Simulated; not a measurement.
**B2H4S2: rigid scan of one bond length from a Python script**

How does the energy of B2H4S2 change as one bond is stretched? The task is a rigid scan of one bond length, for B2H4S2. SMILES: BSBS.

All numbers are computed with an electronic-structure code, driven from Python. Level of theory: Hartree-Fock/def2-SVP.

## Step 1: The structure

Bond lengths: B1–S2 1.821 Å, S2–B3 1.889 Å, B3–S4 1.812 Å, B1–H5 1.210 Å, B1–H6 1.231 Å, B3–H7 1.195 Å, S4–H8 1.378 Å. Angles: B1–S2–B3 90.7°, S2–B1–H5 123.5°, S2–B1–H6 121.5°, H5–B1–H6 114.9°, S2–B3–S4 120.2°, S2–B3–H7 118.2°, S4–B3–H7 121.1°, B3–S4–H8 95.4°.

The script holds or builds the structure itself.

## Step 2: The script

Input file b2h4s2_scan.py:

```python
"""Potential curve of B2H4S2 along one bond."""

import logging
import sys

import dft as az
import numpy as np

logging.basicConfig(stream=sys.stdout, format="%(levelname)s %(message)s")
log = logging.getLogger("run")
log.setLevel(logging.INFO)

BASIS = "def2-SVP"
FUNCTIONAL = "hf"

GEOMETRY = """
B    -0.34010    1.60990   -0.55320
S     0.94400    0.89650    0.52310
B     0.46830   -0.84770   -0.02380
S    -0.68880   -1.82900    0.96750
H    -0.13920    1.95050   -1.69720
H    -1.47570    1.83890   -0.13590
H     1.05350   -1.32960   -0.94730
H     0.27010   -2.34670    1.81090
"""

molecule = az.Crystal.molecule()
for line in GEOMETRY.strip().splitlines():
    symbol, *xyz = line.split()
    molecule = molecule.atom(symbol, [float(v) for v in xyz])

symbols = [site.symbol for site in molecule.cartesian_sites]
start = np.array([site.position_ang for site in molecule.cartesian_sites])
axis = (start[4] - start[0]) / np.linalg.norm(start[4] - start[0])
moving = [4]
lengths, energies = [1.065, 1.114, 1.162, 1.21, 1.259, 1.307, 1.356, 1.428], []
for length in lengths:
    xyz = start.copy()
    xyz[moving] += (length - np.linalg.norm(start[4] - start[0])) * axis
    point = az.Crystal.molecule()
    for symbol, xyz in zip(symbols, xyz):
        point = point.atom(symbol, xyz.tolist())
    base = (
        point.calculation()
        .basis(gaussian=BASIS)
        .functional(FUNCTIONAL)
    )
    r = base.run(threads=1, backend="cpu").report
    energies.append(r["free_energy_ev"])
    log.info(f"r = {length:6.3f} A  E = {energies[-1]:.5f} eV  <S^2> = {abs(r['mean_field']['state']['spin_squared']):.3f}")

# quartic fit about the minimum
fit = np.polynomial.Polynomial.fit(lengths, np.array(energies) - min(energies), 4).convert()
roots = [r.real for r in fit.deriv().roots() if abs(r.imag) < 1e-9 and fit.deriv(2)(r.real) > 0]
r_e = min(roots, key=lambda r: abs(r - lengths[int(np.argmin(energies))]))
log.info(f"minimum of the fit at {r_e:.4f} A, force constant {fit.deriv(2)(r_e):.2f} eV/A^2")
```

## Step 3: Launch

Launch:

```bash
python b2h4s2_scan.py
```

The log of the run:

```text
INFO r =  1.065 A  E = -23033.19274 eV  <S^2> = 0.000
INFO r =  1.114 A  E = -23033.37154 eV  <S^2> = 0.000
INFO r =  1.162 A  E = -23033.45751 eV  <S^2> = 0.000
INFO r =  1.210 A  E = -23033.47340 eV  <S^2> = 0.000
INFO r =  1.259 A  E = -23033.43245 eV  <S^2> = 0.000
INFO r =  1.307 A  E = -23033.34834 eV  <S^2> = 0.000
INFO r =  1.356 A  E = -23033.22758 eV  <S^2> = 0.000
INFO r =  1.428 A  E = -23033.00289 eV  <S^2> = 0.000
INFO minimum of the fit at 1.1981 A, force constant 25.59 eV/A^2
```

Run time: 20 s. Hardware: 1 thread of AMD EPYC, shared host; peak memory 0.21 GiB.

Lines on the test bed's own set-up are left out of the output.

## Step 4: Run by run

One row for each of the 8 runs:

| run | distance (Å) | energy from run 4 (eV) | SCF cycles | CPU time (s) |
| --- | --- | --- | --- | --- |
| 1 | 1.06 | 0.2807 | 12 | 2.5 |
| 2 | 1.11 | 0.1019 | 12 | 2.2 |
| 3 | 1.16 | 0.0159 | 12 | 2.6 |
| 4 | 1.21 | 0.0000 | 12 | 2.3 |
| 5 | 1.26 | 0.0410 | 12 | 2.8 |
| 6 | 1.31 | 0.1251 | 12 | 1.9 |
| 7 | 1.36 | 0.2458 | 12 | 2.2 |
| 8 | 1.43 | 0.4705 | 12 | 2.4 |

## Step 5: Summary of results

| quantity | value |
| --- | --- |
| bond length at the fit's minimum | 1.1981 Å |
| runs compared | 8 |
| range of energy | 0.471 eV |
| lowest point, distance (Å) | 1.21 |

What this shows: The lowest point, at 1.21, lies inside the range. The ends stand 0.281 and 0.471 eV above it. The distance scanned is the script's pair 0, 4. What to keep in mind:
- The rest of the molecule is held rigid at a force-field or estimated start geometry, and the basis set is modest; single-reference methods fail as a bond breaks.
- The orbitals are restricted, so S² is zero by construction.
